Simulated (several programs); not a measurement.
Many methods on one cell: BeGeP2 (ordering on wurtzite)

An ordered 4-atom cell of BeGeP2 on the wurtzite lattice (P3m1), relaxed with r2SCAN in the unnamed code, was computed with several methods. The symmetry is P3m1 (No. 156, trigonal); a = 3.657 Å, c = 6.057 Å in the conventional setting, 17.53 Å³ an atom. Be is surrounded by 4 P at 2.16–2.25 Å; Ge is surrounded by 4 P at 2.27–2.36 Å; P is surrounded by 1 Be at 2.25 Å and 3 Ge at 2.36 Å; P is surrounded by 3 Be at 2.16 Å and 1 Ge at 2.27 Å. The calculation is spin-unpolarised, and the structure need not be a phase that has been made.

```cif
data_structure
_symmetry_space_group_name_H-M 'P 1'
_symmetry_Int_Tables_number 1
_cell_length_a 3.6566
_cell_length_b 3.6566
_cell_length_c 6.0569
_cell_angle_alpha 90.000
_cell_angle_beta 90.000
_cell_angle_gamma 120.000
_cell_volume 70.13
loop_
_atom_site_label
_atom_site_type_symbol
_atom_site_fract_x
_atom_site_fract_y
_atom_site_fract_z
_atom_site_occupancy
Be1 Be 0.33333 0.66667 0.97764 1
Ge1 Ge 0.66667 0.33333 0.52385 1
P1 P 0.33333 0.66667 0.34978 1
P2 P 0.66667 0.33333 0.89874 1
```

Gaps and times are for a single point on this cell; volume and bulk modulus come from each method's own relaxation or energy curve at fixed shape, which is too stiff where a cell has free coordinates or axes. Times are rough, from shared hosts (Arm Neoverse V1; Arm Neoverse V2). A double dagger marks a value from a curve with shape and coordinates held. PM6 (MOPAC), PM7 (MOPAC), GFN1-xTB (tblite), GFN2-xTB (tblite) treat a cluster of cells at its zone centre, which samples few k points: where these miss a band edge, the gap comes out too large for that reason alone. Gaps from k meshes are read at a limited set of points (mesh, symmetry points, PBE's band edges), so each method's own least gap may be somewhat smaller. xTB and the PM methods were fitted mostly to molecules, and can miss a solid's gap by electronvolts. Minimal bases can be far off for gaps. Times of the plane-wave ladder aren't listed, since it ran on unlike processors and cards. GLLB-SC's gap includes the derivative discontinuity. G0W0 is at finite bands, cutoff and mesh. d marks a direct gap, i an indirect one (no mark: not told apart), a dash a value that wasn't computed or didn't pass its checks.

| method | kind | gap (eV) | own volume (Å³/atom) | bulk modulus (GPa) | atoms computed | processor time |
| --- | --- | --- | --- | --- | --- | --- |
| light PBE (260 eV and a coarse mesh) | light plane-wave | 0.07 i | – | – | 4 | 1.8 s |
| GFN1-xTB (tblite) | tight binding | 1.60 | 17.80‡ | 98‡ | cluster | – |
| PBE/SZV (CP2K) | small basis | 0.88 d | – | – | 4 | – |
| PBE/single zeta (GPAW) | small basis | 0 | – | – | 4 | – |
| GFN2-xTB (tblite) | tight binding | 1.51 | 18.61‡ | 70‡ | cluster | – |
| PBE | semilocal | 0.05 i | 17.79 | 85‡ | 4 | – |
| PBE/DZVP (CP2K) | small basis | 0.05 i | – | – | 4 | – |
| PM6 (MOPAC) | semi-empirical | 4.99 | – | – | cluster | – |
| GLLB-SC (GPAW) | model potential | 0.47 | – | – | 4 | – |
| r2SCAN | semilocal | 0.26 i | 17.53 | 92‡ | 4 | – |
| PM7 (MOPAC) | semi-empirical | 3.28 | 15.98‡ | 187‡ | cluster | – |
| G0W0@r2SCAN (140 eV screening cutoff) | many-body | 0.81 | – | – | 4 | – |
| G0W0@PBE (210 eV screening cutoff) | many-body | 0.68 | – | – | 4 | – |

Against r2SCAN (0.26 eV) and with closed or daggered gaps left aside, the nearest gap at the points sampled is that of light PBE (260 eV and a coarse mesh) (-0.19 eV) and the farthest that of PM6 (MOPAC) (+4.73 eV). r2SCAN is only a yardstick of convenience: semilocal gaps usually lie below measured ones, which GLLB-SC and hybrids aim to mend.

Volumes against r2SCAN's: PBE +1.5 %.

Spin-orbit coupling is left out.
